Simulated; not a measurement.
# One input on several machines: wB97M-V with gradient, C8H18 (alkane series)

Program: an electronic-structure code. No other job shared the machine, and each run was timed once from launch to exit. Hardware: an Arm Neoverse N1 node (56 of its 64 cores, memory capped at 64 GiB); a node with four NVIDIA GB300 Max-Q cards and 144 Grace (Neoverse V2) cores; a node with four NVIDIA GB200 cards and 144 Grace (Neoverse V2) cores; a node with eight NVIDIA H100 80GB cards and 96 AMD EPYC 7R13 cores; an Intel Xeon 6975P-C node (Granite Rapids, 96 cores, 192 hardware threads, 360 GiB). Times and memory are rounded to two significant figures, and ratios are formed from the unrounded values. A row is a single run, so small differences between rows aren't established. System services beside the runs took up to 4 cores (rounded up). Runs with a thread on every core shared the cores with them. Precision is the program's default, which can work at lower precision in parts of a run. Card memory is the largest of readings taken every 0.4 s, so short peaks can be missed, and it isn't given for runs under about 3 s. It shows what a run took, which needn't be the least that it can run in: the program holds more work at once where threads and free memory allow. The program fits or factors the two-electron integrals of a Gaussian basis by default. It has two schemes, and a run can build a set of factors by either or by both: the log gives each set's size, with a bound on the integrals' error for one scheme and none for the other.

Commands are shown without the flags for output files and display.

| Quantity | Value |
| --- | --- |
| atoms | 26 |
| electrons | 66 |
| basis | aug-cc-pvdz |
| basis functions | 346 |
| integral factors (in one run; the count can differ a little by machine) | 3036 (no error bound) and 1481 (error up to 1.3e-6 eV) |

Input used:

```yaml
crystal:
  periodic: [false, false, false]
  atoms:
    - { symbol: C, position_ang: [0.0000, 0.0000, 0.0000] }
    - { symbol: H, position_ang: [0.0000, -0.6351, 0.8924] }
    - { symbol: H, position_ang: [0.0000, -0.6351, -0.8924] }
    # ... 22 more atoms, left out here ...
    - { symbol: H, position_ang: [9.8440, 0.2401, 0.0000] }
basis:
  gaussian: { orbitals: aug-cc-pvdz }
hamiltonian: { xc: { name: wB97M-V } }
output: { forces: true }
```

| machine share | command | wall time | stage clocks | outside them | CPU time | SCF iterations | threads | host memory (GiB) | fullest card (GiB) | remarks |
| --- | --- | --- | --- | --- | --- | --- | --- | --- | --- | --- |
| 1 × GB200 | dft run input.yaml --backend cuda --devices 1 | 4.7 s | 4.1 s | 0.64 s | 4.4 min | 18 | 144 | 0.96 | 4.8 |  |
| 1 × GB300 | dft run input.yaml --backend cuda --devices 1 | 12 s | 11 s | 0.66 s | 4.9 min | 18 | 144 | 1.5 | 3.6 |  |
| 1 × H100 (the program's choice) | dft run input.yaml --backend cuda | 4.1 s | 2.8 s | 1.3 s | 96 s | 18 | 96 | 1.2 | 4.5 |  |
| 96 threads, Xeon 6975P-C | dft run input.yaml --backend cpu | 3.7 s | 3.5 s | 0.13 s | 3.9 min | 18 | 96 | 2.7 |  | workers unbound |

The stage clocks are the program's own; these runs have one, the mean-field stage. The mean-field stage is one clock over all work up to the reference state: integrals, SCF, the wait for a card to open. It also holds the gradient, which the log begins ahead of the stage's close and which has no clock of its own, so its share isn't known. Outside lie the rest of start-up and exit.

SCF iterations count the mean-field evaluations that the program logged over all starts and steps, those after a first convergence included. Functionals ending in -V hold the non-local VV10 term, a sum over pairs of grid points whose cost follows the grid and not the basis.

«workers unbound»: the program didn't bind its workers to cores in this run.

The logs of these runs don't tell the arithmetic, which the program chooses by machine, so the machines needn't compute or store alike.

The runs on cards also kept host threads busy (see the CPU time), so differences between cards can come from their hosts too.

Among these rows the slowest by wall time (1 × GB300) takes 3.2 times as long as the fastest (96 threads, Xeon 6975P-C). Up to 32 % of a wall time lies outside the stage clocks (1 × H100 (the program's choice)), so the wall times show the speed at the clocked work only in part. On the stage clocks alone the slowest (1 × GB300) takes 4.0 times as long as the fastest (1 × H100 (the program's choice)).

The gap on the stage clocks between 1 × GB300 and 1 × H100 (the program's choice) (11 s against 2.8 s) wasn't traced. By the logs the two held 2.0 GiB and 3.4 GiB for the integral factors and their scratch space; the logs don't say why these differ.

Q: How long does the same input take on 56 threads, Neoverse N1 (taskset -c 8-63 dft run input.yaml --backend cpu --max-ram 64GiB)?

A: 8.8 s, in 18 SCF iterations, 2.4 times the time on 96 threads, Xeon 6975P-C; peak host memory 2.5 GiB. The gradient lies inside the mean-field stage and has no clock of its own.
